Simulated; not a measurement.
**BCl3H3P: reaction (ligand exchange)**

How high is the barrier for the reaction (ligand exchange)? Relax the two ends, then run a nudged elastic band between them. Meant to form: B1–P5, H8–Cl2; to break: B1–Cl2, H8–P5. The start is a guess near the saddle point, from which both ends are pulled out.

Method: RKS revPBE/def2-SVP.

1 further run of the same task is left out (it didn't finish).

## 1. Starting point

Bond lengths: B1–Cl2 2.210 Å, B1–Cl3 1.860 Å, B1–Cl4 1.860 Å, B1–P5 2.210 Å, P5–H6 1.420 Å, P5–H7 1.420 Å, Cl2–H8 1.342 Å, P5–H8 1.397 Å. Angles: B1–Cl2–H8 73.8°, Cl2–B1–Cl3 120.0°, Cl2–B1–Cl4 120.0°, Cl2–B1–P5 71.6°, Cl3–B1–Cl4 120.0°, Cl3–B1–P5 97.0°, Cl4–B1–P5 101.2°, B1–P5–H6 109.5°, B1–P5–H7 109.5°, B1–P5–H8 73.0°, H6–P5–H7 109.4°, H6–P5–H8 144.9°, H7–P5–H8 101.9°, Cl2–H8–P5 141.6°.

As a file:

```xyz
8

B     0.0000    0.0000    0.0000
Cl    0.0000    0.0000    2.2100
Cl    1.6108    0.0000   -0.9300
Cl   -1.6108    0.0000   -0.9300
P     0.0924   -2.0952    0.6969
H    -0.6759   -2.9172   -0.1694
H     1.4420   -2.5368    0.6936
H     0.0567   -1.2871    1.8353
```

## 2. Pulling towards end A

Springs on the bonds that form and break draw the guess towards this end; the thresholds are loose.

Input file input.yaml:

```yaml
crystal:
  periodic: [false, false, false]
  atoms:
    - { symbol: B, position_ang: [0.0, 0.0, 0.0] }
    - { symbol: Cl, position_ang: [0.0, 0.0, 2.21] }
    - { symbol: Cl, position_ang: [1.6108, 0.0, -0.93] }
    - { symbol: Cl, position_ang: [-1.6108, 0.0, -0.93] }
    - { symbol: P, position_ang: [0.0924, -2.0952, 0.6969] }
    - { symbol: H, position_ang: [-0.6759, -2.9172, -0.1694] }
    - { symbol: H, position_ang: [1.442, -2.5368, 0.6936] }
    - { symbol: H, position_ang: [0.0567, -1.2871, 1.8353] }
basis:
  gaussian: { orbitals: def2-SVP }
hamiltonian:
  xc: revpbe
relax:
  f_tol: 0.15
  max_steps: 25
  restrain:
    - { distance: [0, 4], at: 3.11, k: 30.0 }
    - { distance: [7, 1], at: 2.57, k: 30.0 }
    - { distance: [0, 1], at: 1.86, k: 30.0 }
    - { distance: [7, 4], at: 1.42, k: 30.0 }
```

Started as:

```console
> dft run input.yaml --threads 2 --pin off --max-ram 3072MiB --backend cpu --events-out ev --progress --plain --runs-dir out
```

Log (excerpt; [...] marks lines left out):

```text
Warning: RAYON_NUM_THREADS=2 ignored (pool sized by the plan → 2); use --threads N
[...]
Functional definition: revPBE
[...]
1120 factors; their error is unknown
[...]
mean field -47556.65666434 eV, -1747.6748973550 hartree, gradient 4.0e-5 eV, S^2 0.000000; 0 other end points of the search recorded, 0 dependent functions left out
[...]
reference -47556.65670054 eV, -1747.6748986853 hartree; 37, 37 occupied and 64, 64 virtual orbitals, 1120 factors
relax step   1: F+E_penalty+E_count = -47556.65666434 eV  Δ(F+E_penalty+E_count) = +0.000e0 eV  max|allowed force component| = 7.397e0 eV/Å  E_restraint = 36.62563427 eV  max|allowed force component, restraints' pulls added| = 4.275e1 eV/Å  Δτ_max = 0.0000 Å  (27 SCF iters, accepted)
[...]
relax step   7: F+E_penalty+E_count = -47560.29471663 eV  Δ(F+E_penalty+E_count) = -3.914e-1 eV  max|allowed force component| = 1.724e0 eV/Å  E_restraint = 0.15803428 eV  max|allowed force component, restraints' pulls added| = 3.954e0 eV/Å  Δτ_max = 0.1949 Å  (30 SCF iters, accepted)
[...]
relax step   8: F+E_penalty+E_count = -47560.41226953 eV  Δ(F+E_penalty+E_count) = -1.176e-1 eV  max|allowed force component| = 1.255e0 eV/Å  E_restraint = 0.02858100 eV  max|allowed force component, restraints' pulls added| = 3.444e-1 eV/Å  Δτ_max = 0.2000 Å  (28 SCF iters, accepted)
  distance B 0 - P 4 = 3.1380 Å
  distance H 7 - Cl 1 = 2.5759 Å
  distance B 0 - Cl 1 = 1.8283 Å
  distance H 7 - P 4 = 1.4290 Å
[...]
1120 factors; their error is unknown
[...]
```

## 3. The log goes on: pulled along the bonds that form and break, towards end A

The log, continued:

```text
mean field -47560.41777122 eV, -1747.8131154832 hartree, gradient 4.9e-5 eV, S^2 0.000000; 0 other end points of the search recorded, 0 dependent functions left out
the calculation of the forces begins
reference -47560.41780739 eV, -1747.8131168127 hartree; 37, 37 occupied and 64, 64 virtual orbitals, 1120 factors
relax step   9: F+E_penalty+E_count = -47560.41777122 eV  Δ(F+E_penalty+E_count) = -5.502e-3 eV  max|allowed force component| = 1.231e0 eV/Å  E_restraint = 0.02719019 eV  max|allowed force component, restraints' pulls added| = 2.693e-1 eV/Å  Δτ_max = 0.0351 Å  (25 SCF iters, accepted)
  distance B 0 - P 4 = 3.1370 Å
  distance H 7 - Cl 1 = 2.5740 Å
  distance B 0 - Cl 1 = 1.8282 Å
  distance H 7 - P 4 = 1.4274 Å
these checks for a lower state are left out or cut short: starts, cluster_reference, orbital_swaps, neighbouring_geometries, increment
1120 factors; their error is unknown
mean field -47560.43543695 eV, -1747.8137646870 hartree, gradient 1.9e-5 eV, S^2 0.000000; 0 other end points of the search recorded, 0 dependent functions left out
the calculation of the forces begins
reference -47560.43547303 eV, -1747.8137660128 hartree; 37, 37 occupied and 64, 64 virtual orbitals, 1120 factors
relax step  10: F+E_penalty+E_count = -47560.43543695 eV  Δ(F+E_penalty+E_count) = -1.767e-2 eV  max|allowed force component| = 1.123e0 eV/Å  E_restraint = 0.02542634 eV  max|allowed force component, restraints' pulls added| = 4.456e-2 eV/Å  Δτ_max = 0.1591 Å  (27 SCF iters, accepted)
  distance B 0 - P 4 = 3.1363 Å
  distance H 7 - Cl 1 = 2.5710 Å
  distance B 0 - Cl 1 = 1.8286 Å
  distance H 7 - P 4 = 1.4243 Å
these checks for a lower state are left out or cut short: starts, cluster_reference, orbital_swaps, neighbouring_geometries, increment
1120 factors; their error is unknown
mean field -47560.43058429 eV, -1747.8135863548 hartree, gradient 1.2e-5 eV, S^2 0.000000; 0 other end points of the search recorded, 0 dependent functions left out
the calculation of the forces begins
reference -47560.43062029 eV, -1747.8135876781 hartree; 37, 37 occupied and 64, 64 virtual orbitals, 1120 factors
relax step  11: F+E_penalty+E_count = -47560.43058429 eV  Δ(F+E_penalty+E_count) = +4.853e-3 eV  max|allowed force component| = 1.110e0 eV/Å  E_restraint = 0.02919027 eV  max|allowed force component, restraints' pulls added| = 6.980e-1 eV/Å  Δτ_max = 0.1950 Å  (28 SCF iters, rejected (line search))
  distance B 0 - P 4 = 3.1327 Å
  distance H 7 - Cl 1 = 2.5928 Å
  distance B 0 - Cl 1 = 1.8341 Å
  distance H 7 - P 4 = 1.4354 Å
these checks for a lower state are left out or cut short: starts, cluster_reference, orbital_swaps, neighbouring_geometries, increment
1120 factors; their error is unknown
mean field -47560.43798774 eV, -1747.8138584268 hartree, gradient 6.8e-5 eV, S^2 0.000000; 0 other end points of the search recorded, 0 dependent functions left out
the calculation of the forces begins
reference -47560.43802377 eV, -1747.8138597507 hartree; 37, 37 occupied and 64, 64 virtual orbitals, 1120 factors
relax step  12: F+E_penalty+E_count = -47560.43798774 eV  Δ(F+E_penalty+E_count) = -2.551e-3 eV  max|allowed force component| = 1.105e0 eV/Å  E_restraint = 0.02264367 eV  max|allowed force component, restraints' pulls added| = 6.657e-2 eV/Å  Δτ_max = 0.0969 Å  (25 SCF iters, accepted)
  distance B 0 - P 4 = 3.1345 Å
  distance H 7 - Cl 1 = 2.5716 Å
  distance B 0 - Cl 1 = 1.8302 Å
  distance H 7 - P 4 = 1.4242 Å
these checks for a lower state are left out or cut short: starts, cluster_reference, orbital_swaps, neighbouring_geometries, increment
1120 factors; their error is unknown
mean field -47560.43875222 eV, -1747.8138865207 hartree, gradient 8.5e-5 eV, S^2 0.000000; 0 other end points of the search recorded, 0 dependent functions left out
the calculation of the forces begins
reference -47560.43878835 eV, -1747.8138878487 hartree; 37, 37 occupied and 64, 64 virtual orbitals, 1120 factors
relax step  13: F+E_penalty+E_count = -47560.43875222 eV  Δ(F+E_penalty+E_count) = -7.645e-4 eV  max|allowed force component| = 1.091e0 eV/Å  E_restraint = 0.02282691 eV  max|allowed force component, restraints' pulls added| = 2.208e-1 eV/Å  Δτ_max = 0.0975 Å  (25 SCF iters, accepted)
  distance B 0 - P 4 = 3.1356 Å
  distance H 7 - Cl 1 = 2.5732 Å
  distance B 0 - Cl 1 = 1.8318 Å
  distance H 7 - P 4 = 1.4276 Å
these checks for a lower state are left out or cut short: starts, cluster_reference, orbital_swaps, neighbouring_geometries, increment
1120 factors; their error is unknown
mean field -47560.44325509 eV, -1747.8140519984 hartree, gradient 7.9e-5 eV, S^2 0.000000; 0 other end points of the search recorded, 0 dependent functions left out
the calculation of the forces begins
reference -47560.44329133 eV, -1747.8140533302 hartree; 37, 37 occupied and 64, 64 virtual orbitals, 1120 factors
relax step  14: F+E_penalty+E_count = -47560.44325509 eV  Δ(F+E_penalty+E_count) = -4.503e-3 eV  max|allowed force component| = 1.072e0 eV/Å  E_restraint = 0.02263787 eV  max|allowed force component, restraints' pulls added| = 7.476e-3 eV/Å  Δτ_max = 0.0643 Å  (25 SCF iters, accepted)
  distance B 0 - P 4 = 3.1340 Å
  distance H 7 - Cl 1 = 2.5708 Å
  distance B 0 - Cl 1 = 1.8299 Å
  distance H 7 - P 4 = 1.4252 Å
1120 factors; their error is unknown
mean field evaluation 96: about -47560.4433 eV, gradient 7.9e-5 eV
mean field -47560.44325509 eV, -1747.8140519984 hartree, gradient 7.9e-5 eV, S^2 0.000000; 1 other end points of the search recorded, 0 dependent functions left out
the calculation of the forces begins
reference -47560.44329133 eV, -1747.8140533302 hartree; 37, 37 occupied and 64, 64 virtual orbitals, 1120 factors
Total energy: -47560.44329133 eV, -1747.8140533302 hartree
Atom 0 at    -0.043538     0.114675     0.175176 Å, force     0.081974     1.071912     0.635531 eV/Å
Atom 1 at     0.175887     0.877848     1.823804 Å, force    -0.109544    -0.348195    -0.805904 eV/Å
Atom 2 at     1.366076    -0.017382    -0.877812 Å, force    -0.000217    -0.000677    -0.002794 eV/Å
Atom 3 at    -1.675854    -0.016066    -0.485591 Å, force    -0.000625     0.004089     0.002225 eV/Å
Atom 4 at     0.073159    -2.922271     0.940197 Å, force     0.065867    -0.837841     0.114848 eV/Å
Atom 5 at    -0.202710    -2.616989    -0.433027 Å, force     0.003795    -0.003796     0.003495 eV/Å
Atom 6 at     1.475590    -2.628745     0.825661 Å, force    -0.007476    -0.005385     0.001856 eV/Å
Atom 7 at    -0.253410    -1.627369     1.437992 Å, force    -0.033775     0.119894     0.050743 eV/Å
Dipole moment:     0.068240    -0.077508    -0.086702 e Å
```

Wall time 13 s (2 threads of Intel Xeon 6975P-C (Granite Rapids), shared host); peak memory 0.16 GiB.

Relaxation path:

| step | energy from step 1 (eV) | largest force component (eV/Å) |
| --- | --- | --- |
| 1 | 0.0000 | 7.3973 |
| 2 | -0.7033 | 3.8480 |
| 3 | -0.9611 | 2.9130 |
| 4 | -1.4251 | 2.3257 |
| 5 | -2.3759 | 1.7036 |
| 6 | -3.2466 | 1.8778 |
| 7 | -3.6381 | 1.7238 |
| 8 | -3.7556 | 1.2549 |
| 9 | -3.7611 | 1.2309 |
| 10 | -3.7788 | 1.1227 |
| 11x | -3.7739 | 1.1101 |
| 12 | -3.7813 | 1.1051 |
| 13 | -3.7821 | 1.0915 |
| 14 | -3.7866 | 1.0719 |

Step 1 is the start. 1 step was tried and not accepted (11; marked x where the table lists them). Energies and forces in the table leave out the springs, which the log lists apart; the run stops on the force with the springs' pull added.

After: Bond lengths: B1–Cl2 1.830 Å, B1–Cl3 1.764 Å, B1–Cl4 1.766 Å, P5–H6 1.434 Å, P5–H7 1.437 Å, P5–H8 1.425 Å. Angles: Cl2–B1–Cl3 118.2°, Cl2–B1–Cl4 118.6°, Cl3–B1–Cl4 120.6°, H6–P5–H7 93.9°, H6–P5–H8 95.6°, H7–P5–H8 93.8°.

Pairs that crossed the distance rule for bonds on the way: moved apart B1–P5, Cl2–H8.

## 4. Relaxing end A

It starts where the restrained run ended.

Input file input.yaml:

```yaml
crystal:
  periodic: [false, false, false]
  atoms:
    - { symbol: B, position_ang: [-0.043538, 0.114675, 0.175176] }
    - { symbol: Cl, position_ang: [0.175887, 0.877848, 1.823804] }
    - { symbol: Cl, position_ang: [1.366076, -0.017382, -0.877812] }
    - { symbol: Cl, position_ang: [-1.675854, -0.016066, -0.485591] }
    - { symbol: P, position_ang: [0.073159, -2.922271, 0.940197] }
    - { symbol: H, position_ang: [-0.20271, -2.616989, -0.433027] }
    - { symbol: H, position_ang: [1.47559, -2.628745, 0.825661] }
    - { symbol: H, position_ang: [-0.25341, -1.627369, 1.437992] }
basis:
  gaussian: { orbitals: def2-SVP }
hamiltonian:
  xc: revpbe
relax:
  f_tol: 0.03
  max_steps: 50
```

Started as:

```console
> dft run input.yaml --threads 2 --pin off --max-ram 3072MiB --backend cpu --events-out ev --progress --plain --runs-dir out
```

Log (excerpt; [...] marks lines left out):

```text
Warning: RAYON_NUM_THREADS=2 ignored (pool sized by the plan → 2); use --threads N
[...]
[... 1 set-up line as earlier in the session ...]
[...]
1120 factors; their error is unknown
[...]
mean field -47560.44326388 eV, -1747.8140523214 hartree, gradient 5.4e-5 eV, S^2 0.000000; 0 other end points of the search recorded, 0 dependent functions left out
[...]
reference -47560.44330027 eV, -1747.8140536588 hartree; 37, 37 occupied and 64, 64 virtual orbitals, 1120 factors
[...]
relax step  14: F+E_penalty+E_count = -47560.85668482 eV  Δ(F+E_penalty+E_count) = +4.724e-3 eV  max|allowed force component| = 2.680e-1 eV/Å  Δτ_max = 0.0952 Å  (25 SCF iters, rejected (line search))
[...]
relax step  15: F+E_penalty+E_count = -47560.86146490 eV  Δ(F+E_penalty+E_count) = -5.642e-5 eV  max|allowed force component| = 1.232e-1 eV/Å  Δτ_max = 0.0470 Å  (24 SCF iters, accepted)
[...]
1120 factors; their error is unknown
[...]
```

## 5. The output, continued: end point A relaxed

Output, continued (excerpt; [...] marks lines left out):

```text
mean field -47560.86295668 eV, -1747.8294757471 hartree, gradient 4.4e-5 eV, S^2 0.000000; 0 other end points of the search recorded, 0 dependent functions left out
[...]
reference -47560.86299683 eV, -1747.8294772227 hartree; 37, 37 occupied and 64, 64 virtual orbitals, 1120 factors
[...]
Atom 4 at     0.312527    -3.572167     1.037232 Å, force     0.000240     0.000447     0.000231 eV/Å
Atom 5 at    -0.681725    -3.057055     0.128675 Å, force    -0.000792     0.000130     0.001593 eV/Å
Atom 6 at     1.366211    -2.814408     0.408813 Å, force    -0.000243    -0.001257    -0.000611 eV/Å
Atom 7 at     0.057416    -2.531402     2.002242 Å, force     0.000844    -0.000289    -0.000874 eV/Å
Dipole moment:    -0.013846     0.162773    -0.040162 e Å
```

Wall time 21 s (2 threads of Intel Xeon 6975P-C (Granite Rapids), shared host); peak memory 0.17 GiB.

Relaxation path:

| step | energy from step 1 (eV) | largest force component (eV/Å) |
| --- | --- | --- |
| 1 | 0.0000 | 1.0717 |
| 2 | -0.1424 | 0.9207 |
| 3 | -0.2596 | 0.9118 |
| 4 | -0.3458 | 0.8071 |
| 5 | -0.3909 | 0.6020 |
| 6 | -0.4094 | 0.3244 |
| 7 | -0.4157 | 0.0496 |
| 8x | -0.3999 | 0.4881 |
| 9 | -0.4166 | 0.0336 |
| 10x | -0.4162 | 0.1972 |
| 11 | -0.4175 | 0.0342 |
| 12 | -0.4180 | 0.0799 |
| 13 | -0.4181 | 0.0668 |
| 14x | -0.4134 | 0.2680 |
| 15 | -0.4182 | 0.1232 |
| 16 | -0.4197 | 0.0962 |
| 17 | -0.4200 | 0.1121 |
| 18 | -0.4204 | 0.1177 |
| 19 | -0.4210 | 0.1371 |
| 20 | -0.4216 | 0.1267 |
| 21x | -0.4145 | 0.3069 |
| 22 | -0.4227 | 0.0483 |
| 23 | -0.4227 | 0.0540 |
| 24 | -0.4231 | 0.0428 |
| 25 | -0.4234 | 0.0016 |

Step 1 is the start. 4 steps were tried and not accepted (8, 10, 14, 21; marked x where the table lists them).

After: Bond lengths: B1–Cl2 1.760 Å, B1–Cl3 1.760 Å, B1–Cl4 1.760 Å, P5–H6 1.442 Å, P5–H7 1.442 Å, P5–H8 1.442 Å. Angles: Cl2–B1–Cl3 120.0°, Cl2–B1–Cl4 120.0°, Cl3–B1–Cl4 120.0°, H6–P5–H7 92.4°, H6–P5–H8 92.4°, H7–P5–H8 92.4°.

[end of part 1 of 3]
